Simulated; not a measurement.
**RbBi3Sb: one candidate of a structure search**

Where does this trial cell of RbBi3Sb go when cell and atoms are let free?

Program: an electronic-structure code. Level of theory: DFT PBE, scalar-relativistic, plane waves, PAW. These are calculated values, not measurements.

## 1. The starting structure

The structure is cubic, space group Pm-3m (No. 221). Conventional cell: a = 5.375 Å, b = 5.375 Å, c = 5.375 Å, α = 90.00°, β = 90.00°, γ = 90.00°. Around Rb (site symmetry m-3m) lie 6 Bi at 2.69 Å. Sb (site symmetry m-3m) is surrounded by 12 Bi at 3.80 Å. Bi (site symmetry 4/mmm) has 2 Rb at 2.69 Å as nearest neighbours.

Structure file:

```cif
data_structure
_symmetry_space_group_name_H-M 'P 1'
_symmetry_Int_Tables_number 1
_cell_length_a 5.3749
_cell_length_b 5.3749
_cell_length_c 5.3749
_cell_angle_alpha 90.000
_cell_angle_beta 90.000
_cell_angle_gamma 90.000
_cell_volume 155.28
loop_
_atom_site_label
_atom_site_type_symbol
_atom_site_fract_x
_atom_site_fract_y
_atom_site_fract_z
_atom_site_occupancy
Rb1 Rb 0.50000 0.50000 0.50000 1
Sb1 Sb 0.00000 0.00000 0.00000 1
Bi1 Bi 0.00000 0.50000 0.50000 1
Bi2 Bi 0.50000 0.00000 0.50000 1
Bi3 Bi 0.50000 0.50000 0.00000 1
```

The cell is invented: species swapped into a database cell of Mn3AgN (Pm-3m, No. 221), with Bi on the Mn sites, Sb on the Ag sites and Rb on the N sites. Lengths come from tabulated atomic sizes and are only a guess.

## 2. The guess as it stands, on a coarse mesh

input.yaml

```yaml
crystal:
  lattice:
    - [5.37493332, 0.0, 0.0]
    - [0.0, 5.37493332, 0.0]
    - [0.0, 0.0, 5.37493332]
  atoms:
    - { symbol: Rb, position: [0.5, 0.5, 0.5] }
    - { symbol: Sb, position: [0.0, 0.0, 0.0] }
    - { symbol: Bi, position: [0.0, 0.5, 0.5] }
    - { symbol: Bi, position: [0.5, 0.0, 0.5] }
    - { symbol: Bi, position: [0.5, 0.5, 0.0] }
basis:
  ecutwfc: 420
kpoints:
  mp_grid: { grid: [4, 4, 4] }
hamiltonian:
  xc: pbe
scf:
  occupations: { method: gaussian, width: 0.1 }
  lower_state_search: "off"
output:
  forces: true
  stress: true
  eigenvalues: true
```

The run is started by

```console
> dft run input.yaml --threads 1 --pin off --max-ram 2048MiB --backend cpu --events-out ev --progress --plain --runs-dir out
```

Standard output, cut to the lines that bear on the results:

```text
Warning: RAYON_NUM_THREADS=1 ignored (pool sized by the plan → 1); use --threads N
[...]
Pseudopotentials: kind: paw
Pseudopotential: Rb, paw, valence charge 9, recommended cutoff 420 eV (normal), Rb.paw
Pseudopotential: Sb, paw, valence charge 15, recommended cutoff 420 eV (normal), Sb.paw
Pseudopotential: Bi, paw, valence charge 15, recommended cutoff 420 eV (normal), Bi.paw
Functional definition: PBE
[...]
Crystal: 5 atoms, lattice volume = 155.281 Å³
Basis set: ecut = 420 eV, 2969 PW (Γ), exchange–correlation on 72×72×72 points (8 copies of the dense FFT grid, shifted against one another)
Bands: 42, of which v1, the nominal top of the filled ones, is band 35 counted from 1 (34 counted from 0)
[...]
SCF converged after 7 iterations
Free energy (F): -46932.334981 eV
[...]
E sigma→0 (E₀):  -46932.319211 eV
Entropy (-TS):   -0.031539 eV (-6.308 meV/atom)
Fermi energy:    10.419663 eV
[...]
--- Forces (eV/Å), atoms counted from 1 ---
  atom   1  Rb     0.00000000     0.00000000    -0.00000000
  atom   2  Sb    -0.00000000     0.00000000     0.00000000
  atom   3  Bi     0.00000000    -0.00000000    -0.00000000
  atom   4  Bi    -0.00000000    -0.00000000     0.00000000
  atom   5  Bi     0.00000000     0.00000000     0.00000000
[...]
--- Stress (GPa, compression-positive) ---
       14.702263       0.000000       0.000000
        0.000000      14.702263       0.000000
        0.000000       0.000000      14.702263
  P = ⅓ Tr σ = 14.7023 GPa (147.023 kbar)
--- Band table (eV; the first three rows and the last of 10) ---
[...]
```

Wall time 2.2 s (1 thread of Intel Xeon 6975P-C (Granite Rapids), shared host); peak memory 0.45 GiB.

Read-out: pressure 14.7 GPa, largest force 0.00 eV/Å, gap on this mesh none (metal). A guess like this is first relaxed loosely on the coarse mesh.

(Continued in part 2 of 3.)
